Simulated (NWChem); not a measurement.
# CAM-B3LYP/def2-SVPD (core potential) run of BrCs (CsBr)

Aim: the vertical ionisation energy of BrCs (CsBr) at CAM-B3LYP/def2-SVPD (core potential), from 2 runs. 

The calculation is run with NWChem 7.3.0.

## 1. The structure to begin with

The species is BrCs (2 atoms), typed as a singlet with charge 0. SMILES: `[Br][Cs]`. The bond length is the measured one.

Bond lengths: Br1–Cs2 3.072 Å.

## 2. A single-point energy at CAM-B3LYP/def2-SVPD (core potential)

The input, brcs.nw:

```
start brcs
title "BrCs"
memory stack 880 mb heap 220 mb global 1100 mb

geometry units angstroms noautosym nocenter noautoz
  Br       0.000000       0.000000       0.000000
  Cs       0.000000       0.000000       3.072251
end

basis spherical bse
  * library def2-SVPD
end

ecp bse
  Cs library def2-SVPD
end

dft
  xc xcamb88 1.00 lyp 0.81 vwn_5 0.19 hfexch 1.00
  cam 0.33 cam_alpha 0.19 cam_beta 0.46
  grid fine
  convergence energy 1e-08
  direct
  iterations 100
  mulliken
  print low
end

task dft
```

The run is started by

```sh
$ nwchem brcs.nw > brcs.out
```

Log:

```text
Northwest Computational Chemistry Package (NWChem) 7.3.0
             --------------------------------------------------------

           Job information
           ---------------

    nwchem branch   = 7.3.0
    use scalapack   = T
    input           = brcs.nw
    prefix          = brcs.
    data base       = ./brcs.db
    status          = startup
    nproc           =        1

           Memory information
           ------------------

    heap     =     28835840 doubles =      220.0 Mbytes
    stack    =    115343357 doubles =      880.0 Mbytes
    global   =    144179200 doubles =     1100.0 Mbytes (distinct from heap & stack)
    total    =    288358397 doubles =     2200.0 Mbytes
    verify   = yes
    hardfail = no

           Directory information
           ---------------------

  0 permanent = .
  0 scratch   = .

[... 27 lines left out ...]
            Nuclear Dipole moment (a.u.)
[... 66 lines left out ...]
   convergence    iter        energy       DeltaE   RMS-Dens  Diis-err    time
[... 7 lines left out ...]
         Total DFT energy =    -2594.185107491577
      One electron energy =    -3727.759220226664
           Coulomb energy =     1174.003741339875
    Exchange-Corr. energy =      -94.686534513487
 Nuclear repulsion energy =       54.256905908699
[... 1 line left out ...]
 Numeric. integr. density =       43.999999994078

     Total iterative time =      8.0s

     ---------------------------------------------
      Total Density - Mulliken Population Analysis
     ---------------------------------------------

    Atom       Charge   Shell Charges
 -----------   ------   -------------------------------------------------------
    1 Br  35    35.89   2.00  2.00  1.99  1.42  0.50  0.10  6.00  5.98  2.37  3.11  0.41  8.19  1.75  0.07  0.01
    2 Cs   9     8.11  -0.32  1.62  0.71  0.03 -0.01  5.40  0.58 -0.02  0.00  0.14 -0.02

     -------------------------------------------
      Total Density - Lowdin Population Analysis
     -------------------------------------------

    Atom       Charge   Shell Charges
 -----------   ------   -------------------------------------------------------
    1 Br  35    35.74   2.00  2.00  1.96  1.08  0.66  0.19  5.99  5.81  2.48  2.91  0.54  7.84  2.04  0.13  0.11
    2 Cs   9     8.26   0.01  0.96  0.88  0.10  0.02  4.69  1.24  0.06  0.00  0.18  0.13

 Task  times  cpu:        8.3s     wall:        8.3s
 Total times  cpu:        8.3s     wall:        8.3s
```

Wall time 9 s (1 thread of AMD EPYC 9R45 (Zen 5), shared host); peak memory 0.11 GiB.

## 3. The doublet cation at the same level

The input, brcs.nw:

```
START brcs
memory 2200 mb
charge 1
GEOMETRY units angstrom noautosym nocenter noautoz
 Br       0.000000       0.000000       0.000000
 Cs       0.000000       0.000000       3.072251
END
BASIS spherical bse
 * library def2-SVPD
END
ECP bse
 Cs library def2-SVPD
END
DFT
 xc xcamb88 1.00 lyp 0.81 vwn_5 0.19 hfexch 1.00
 cam 0.33 cam_alpha 0.19 cam_beta 0.46
 mult 2
 grid fine
 convergence energy 1e-08
 direct
 iterations 100
 mulliken
 noprint "final vectors analysis"
END
TASK dft
```

The run is started by

```sh
$ nwchem brcs.nw > brcs.out
```

Log:

```text
Northwest Computational Chemistry Package (NWChem) 7.3.0
             --------------------------------------------------------

           Job information
           ---------------

    nwchem branch   = 7.3.0
    use scalapack   = T
    input           = brcs.nw
    prefix          = brcs.
    data base       = ./brcs.db
    status          = startup
    nproc           =        1

           Memory information
           ------------------

    heap     =     72089596 doubles =      550.0 Mbytes
    stack    =     72089601 doubles =      550.0 Mbytes
    global   =    144179200 doubles =     1100.0 Mbytes (distinct from heap & stack)
    total    =    288358397 doubles =     2200.0 Mbytes
    verify   = yes
    hardfail = no

           Directory information
           ---------------------

  0 permanent = .
  0 scratch   = .

[... 24 lines left out ...]
            Nuclear Dipole moment (a.u.)
[... 58 lines left out ...]
  convergence criterion.
[... 17 lines left out ...]
          Convergence on density requested:  1.00D-05
[... 27 lines left out ...]
          Spatial weights used:  Erf1
[... 3 lines left out ...]
          Convergence aids based upon iterative change in
[... 29 lines left out ...]
 Total energy =   -2555.614451
[... 1 line left out ...]
 2-e energy   =    1027.543127
[... 46 lines left out ...]
         Total DFT energy =    -2593.882427139997
[... 1 line left out ...]
           Coulomb energy =     1160.905760798638
[... 1 line left out ...]
 Nuclear repulsion energy =       54.256905908699
[... 72 lines left out ...]
     --------------------------
     Expectation value of S2:
     --------------------------
      <S2> =      0.7519 (Exact =     0.7500)

 center of mass
 --------------
 x =   0.00000000 y =   0.00000000 z =   3.62561323

 moments of inertia (a.u.)
 ------------------
        1682.183845886258           0.000000000000           0.000000000000
           0.000000000000        1682.183845886258           0.000000000000
           0.000000000000           0.000000000000           0.000000000000

     Multipole analysis of the density
     ---------------------------------

     L   x y z        total         alpha         beta         nuclear
     -   - - -        -----         -----         ----         -------
     0   0 0 0      1.000000    -22.000000    -21.000000     44.000000

     1   1 0 0      0.000000      0.000000      0.000000      0.000000
[... 8 lines of this table left out ...]
     2   0 0 2      9.351211   -149.333038   -144.672436    303.356685

 Task  times  cpu:       11.3s     wall:       11.3s
 Total times  cpu:       11.3s     wall:       11.3s
```

Run time: 12 s. Hardware: 1 thread of AMD EPYC 9R45 (Zen 5), shared host; peak memory 0.12 GiB.

## 4. Outcome

At CAM-B3LYP/def2-SVPD (core potential):

```
                                          quantity           value
                        singlet BrCs: total energy  -2594.18511 Eh
                      doublet cation: total energy  -2593.88243 Eh
                              doublet cation: ⟨S²⟩           0.752
vertical ionisation energy (to the doublet cation)        8.236 eV
```

The vertical ionisation energy comes to 8.24 eV (795 kJ/mol).
